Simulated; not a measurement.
# F3H3O3W: molecular dynamics, part 2 of 2

Aim: follow the molecule's vibrations and see whether its bonds hold. The start is relaxed first. Runs: 150 steps of 0.25 fs under a Langevin thermostat at 500 K; 40 steps of 2 fs under a Nosé-Hoover thermostat at 2000 K.

RKS PBE/def2-SVP. The steps go on from the part before.

## 7. Frames from the trajectory

Positions (Å) and forces (eV/Å):

```xyz
10
time_fs=4.8 T=407 dE=0.0900
W    -0.087    0.063   -0.251    0.774   -0.250    1.095
F    -0.064    0.206    1.695   -0.025   -0.312   -0.575
F     1.816    0.335   -0.139   -0.508   -0.131   -0.191
O    -0.358    1.905   -0.108   -0.115    0.953    0.238
H    -0.401    2.507    0.668    0.028   -0.331   -0.280
F    -1.920   -0.191   -0.471   -0.470   -0.070   -0.031
O     0.123   -1.795    0.097    0.244   -0.194    1.594
H     0.246   -2.098    1.052   -0.188    0.309   -1.304
O     0.157   -0.047   -2.095   -0.064    0.012   -0.233
H     0.983    0.079   -2.583    0.323    0.015   -0.315
10
time_fs=9.5 T=323 dE=0.2163
W    -0.101    0.057   -0.251    1.553    0.133    1.668
F    -0.044    0.227    1.701   -0.083   -0.552   -0.745
F     1.820    0.353   -0.114   -0.877   -0.242   -0.362
O    -0.376    1.893   -0.119   -0.120    0.576   -0.460
H    -0.393    2.555    0.585    0.016    0.170    0.358
F    -1.907   -0.201   -0.495   -1.069   -0.193   -0.078
O     0.129   -1.808    0.062    0.044    0.461    0.138
H     0.340   -2.029    0.982    0.070   -0.404    0.447
O     0.157   -0.059   -2.084    1.699    0.327   -1.312
H     1.067    0.107   -2.483   -1.235   -0.275    0.346
10
time_fs=14.0 T=339 dE=0.2859
W    -0.113    0.048   -0.247    1.902    0.957    1.880
F    -0.032    0.251    1.695   -0.124   -0.705   -0.633
F     1.815    0.365   -0.096   -0.993   -0.342   -0.472
O    -0.390    1.900   -0.120   -0.090    0.695   -0.135
H    -0.347    2.595    0.570    0.010   -0.353   -0.117
F    -1.902   -0.218   -0.508   -1.505   -0.234   -0.130
O     0.121   -1.812    0.037    0.657   -0.161    1.842
H     0.431   -2.059    0.964   -0.438    0.038   -1.149
O     0.158   -0.057   -2.079    0.366    0.114   -0.718
H     1.052    0.124   -2.414    0.215   -0.008   -0.368
10
time_fs=18.8 T=319 dE=0.2821
W    -0.121    0.039   -0.241    1.433    1.674    1.373
F    -0.024    0.280    1.679   -0.136   -0.771   -0.315
F     1.804    0.364   -0.079   -0.961   -0.367   -0.532
O    -0.423    1.906   -0.123   -0.097   -0.592   -1.168
H    -0.327    2.548    0.575    0.094    0.589    0.852
F    -1.913   -0.251   -0.503   -1.241   -0.176   -0.103
O     0.117   -1.808    0.023    0.307   -0.153    0.545
H     0.487   -2.128    0.863    0.039   -0.346    0.239
O     0.158   -0.038   -2.079    1.393    0.282   -0.877
H     1.093    0.114   -2.390   -0.831   -0.142   -0.013
10
time_fs=23.5 T=389 dE=0.2904
W    -0.126    0.035   -0.233    0.676    2.178    0.104
F    -0.017    0.287    1.655   -0.149   -0.706    0.395
F     1.792    0.360   -0.055   -0.817   -0.350   -0.604
O    -0.457    1.907   -0.120    0.406    1.014    0.895
H    -0.269    2.525    0.660   -0.379   -1.075   -1.202
F    -1.927   -0.293   -0.496   -0.766   -0.006   -0.040
O     0.108   -1.790    0.020    0.361   -0.739    0.403
H     0.506   -2.191    0.802    0.172   -0.462    0.471
O     0.159   -0.017   -2.088    0.036    0.061    0.035
H     1.069    0.061   -2.404    0.460    0.084   -0.457
10
time_fs=28.0 T=356 dE=0.2787
W    -0.129    0.032   -0.227    0.003    1.773   -1.371
F    -0.016    0.278    1.635   -0.177   -0.550    0.983
F     1.776    0.358   -0.041   -0.630   -0.295   -0.592
O    -0.481    1.908   -0.120   -0.038   -0.645   -0.982
H    -0.242    2.431    0.645    0.078    0.559    0.775
F    -1.953   -0.327   -0.484   -0.030    0.256    0.074
O     0.095   -1.788    0.012    0.941   -1.660    1.357
H     0.463   -2.355    0.740   -0.386    0.446   -0.628
O     0.158    0.002   -2.107    1.442    0.022   -0.010
H     1.077   -0.005   -2.513   -1.201    0.094    0.394
10
time_fs=32.8 T=443 dE=0.3019
W    -0.133    0.029   -0.222   -0.524    0.853   -1.990
F    -0.026    0.248    1.632   -0.220   -0.365    1.090
F     1.767    0.361   -0.034   -0.654   -0.288   -0.503
O    -0.497    1.907   -0.131    0.551    0.177    0.894
H    -0.219    2.385    0.706   -0.504   -0.426   -0.963
F    -1.992   -0.359   -0.473    0.886    0.502    0.204
O     0.090   -1.808    0.009    0.308   -0.118    0.006
H     0.394   -2.481    0.625    0.137   -0.376    0.440
O     0.171    0.026   -2.109   -1.399    0.065    1.724
H     0.980   -0.051   -2.590    1.420   -0.025   -0.901
10
time_fs=37.5 T=409 dE=0.4100
W    -0.139    0.027   -0.220   -0.348    0.074   -1.959
F    -0.039    0.210    1.634   -0.301   -0.171    1.070
F     1.751    0.358   -0.041   -0.439   -0.185   -0.274
O    -0.509    1.913   -0.134   -0.163   -1.337   -1.284
H    -0.278    2.321    0.690    0.190    0.894    1.355
F    -2.007   -0.390   -0.473    1.056    0.597    0.280
O     0.104   -1.825   -0.005    0.800   -1.865    1.262
H     0.339   -2.659    0.545   -0.550    2.013   -1.100
O     0.181    0.058   -2.084    0.987   -0.345   -0.642
H     0.923   -0.069   -2.763   -1.232    0.325    1.294
```

Reading of run 1. Against a set 500 K the second half averages 361 K with a spread of 61 K; 33 meV/atom has gone into potential energy, and a thermostat that acts over some 50 fs has not made it up in 38 fs. The bonds all hold.

## 8. Run 2

40 steps of 2 fs under a Nosé-Hoover thermostat at 2000 K, from the relaxed start.

File input.yaml:

```yaml
crystal:
  periodic: [false, false, false]
  atoms:
    - { symbol: W, position_ang: [-0.077061, 0.063449, -0.249285] }
    - { symbol: F, position_ang: [-0.084355, 0.187403, 1.667728] }
    - { symbol: F, position_ang: [1.804986, 0.305639, -0.167032] }
    - { symbol: O, position_ang: [-0.346684, 1.932662, -0.103434] }
    - { symbol: H, position_ang: [-0.427671, 2.412778, 0.74205] }
    - { symbol: F, position_ang: [-1.933411, -0.183783, -0.447958] }
    - { symbol: O, position_ang: [0.120888, -1.780053, 0.137686] }
    - { symbol: H, position_ang: [0.148646, -2.154117, 1.038421] }
    - { symbol: O, position_ang: [0.154292, -0.026602, -2.109533] }
    - { symbol: H, position_ang: [0.915471, 0.035024, -2.713444] }
basis:
  gaussian: { orbitals: def2-SVP }
hamiltonian:
  xc: pbe
md:
  timestep: 2.0
  n_steps: 40
  ensemble: nvt_nose_hoover
  temperature: 2000.0
  initial_velocities: maxwell_boltzmann
  seed: 432162
  nose_hoover: { tau: 50.0, chain_length: 5 }
```

Command:

```sh
$ dft run input.yaml --threads 2 --pin off --max-ram 3072MiB --backend cpu --events-out ev --progress --plain --runs-dir out
```

Output, cut to the lines that bear on the results:

```text
Warning: RAYON_NUM_THREADS=2 ignored (pool sized by the plan → 2); use --threads N
[...]
Functional definition: PBE
[...]
1354 factors; their error is unknown
[...]
mean field -16149.79897589 eV, -593.4941656370 hartree, gradient 4.4e-5 eV, S^2 0.000000; 0 other end points of the search recorded, 0 dependent functions left out
[...]
reference -16149.79904836 eV, -593.4941683003 hartree; 34, 34 occupied and 97, 97 virtual orbitals, 1354 factors
md step     0: t =     0.00 fs  T =  2000.0 K  F+E_penalty+E_count = -16149.79897589 eV  E_kin = 2.068160 eV  conserved = -16147.73081591 eV  (32 SCF iters)
[...]
md step    10: t =    20.00 fs  T =   886.9 K  F+E_penalty+E_count = -16146.22391940 eV  E_kin = 0.917121 eV  conserved = -16145.36514562 eV  (41 SCF iters)
[...]
md step    20: t =    40.00 fs  T = 24104.1 K  F+E_penalty+E_count = -16141.81926907 eV  E_kin = 24.925594 eV  conserved = -16090.44292384 eV  (78 SCF iters)
[...]
Total energy: -16142.97312388 eV, -593.2433202025 hartree
Atom 0 at    -0.091357    -0.020342    -0.309956 Å, force     1.946637     5.422058    -0.180365 eV/Å
Atom 1 at    -0.104697     0.023015     1.520018 Å, force     0.220606    -0.400043     1.670970 eV/Å
Atom 2 at     1.802192     0.343083    -0.062663 Å, force    -1.064380    -0.409693    -0.277812 eV/Å
Atom 3 at    -0.408434     2.201003    -0.192021 Å, force    -1.122168    -0.072868    -0.729814 eV/Å
Atom 4 at    -1.417662     2.296997    -0.320434 Å, force     1.518668    -0.012625     0.212401 eV/Å
Atom 5 at    -1.938956     0.261396    -0.143652 Å, force    -0.903954    -0.269278    -0.449967 eV/Å
Atom 6 at    -0.207418    -1.589860    -0.783575 Å, force    -0.226667    -4.576905    -0.935015 eV/Å
Atom 7 at     8.915710   -10.506548    25.300767 Å, force    -0.000070     0.000077    -0.000211 eV/Å
Atom 8 at     0.246672     0.564799    -2.190715 Å, force    -0.210803     0.266202     0.546916 eV/Å
Atom 9 at     1.011035     1.122604    -2.449695 Å, force    -0.157869     0.053075     0.142896 eV/Å
Dipole moment:     0.844041    -0.788805     2.237420 e Å
```

Wall time 4.3 min (2 threads of Arm Neoverse V1, shared host); peak memory 0.29 GiB.

## 9. What the atoms did

The trajectory, every 3 steps (energies from step 0):

```tsv
time (fs)	T (K)	potential energy change (meV/atom)	conserved energy change (meV/atom)
0.0	2000	0.0	0.00
6.0	1413	67.5	6.48
12.0	770	168.2	39.58
18.0	2012	248.7	245.69
24.0	1891	260.0	239.77
30.0	50971	688.5	5779.03
36.0	33241	771.4	5726.71
42.0	21420	787.7	5725.99
48.0	15698	762.4	5728.46
54.0	11787	757.9	5727.54
60.0	9168	764.3	5731.15
66.0	7696	717.0	5727.38
72.0	6469	688.3	5728.10
78.0	5310	686.3	5726.99
80.0	5031	682.6	5727.82
```

time (fs), T (K) and a bar:
```
      0.0       2000 #
      4.0       1665 #
      6.0       1413 
     10.0       1086 
     14.0        957 
     18.0       2012 #
     20.0        887 
     24.0       1891 #
     28.0      10839 #######
     32.0      46191 ##############################
     34.0      39910 ##########################
     38.0      27882 ##################
     42.0      21420 ##############
     46.0      17393 ###########
     48.0      15698 ##########
     52.0      12912 ########
     56.0      10753 #######
     60.0       9168 #####
     62.0       8571 #####
     66.0       7696 #####
     70.0       6905 ####
     74.0       6069 ###
     76.0       5653 ###
     80.0       5031 ###
```

Bonds that form or break, judged by distance (formed within 1.15 times the sum of covalent radii and held on average over 12 fs, broken when stretched by half; pairs already stretched at the start don't count as bonds):

```tsv
time (fs)	bond	event
30.0	O7–H8	breaks
```

On run 2: The run blows up, reaching 50971 K, so it describes no real motion.

## 10. Outcome

What follows sums up all 2 parts.

```
                                     quantity                                     value
                      relaxation of the start                  17 moves, 0.834 eV lower
                                run 1: length                      150 steps of 0.25 fs
      run 1: temperature, first and last step                             450 and 409 K
              run 1: temperature, second half             mean 361 K, from 244 to 503 K
         run 1: potential energy, second half   +33 meV/atom from this run's first step
                run 1: bonds formed or broken                                         0
                                run 2: length                          40 steps of 2 fs
      run 2: temperature, first and last step                           2000 and 5031 K
              run 2: temperature, second half        mean 11131 K, from 5031 to 24104 K
         run 2: potential energy, second half  +738 meV/atom from this run's first step
run 2: largest change of the conserved energy                          5779.03 meV/atom
                run 2: bonds formed or broken                                         1
```

In words: Mean temperatures of the second halves: 361 K, none that means anything (unstable run). Bonds changed in run 2 (an artefact of the unstable or too long step). The nuclei move classically, without zero-point motion, which matters most for hydrogen.
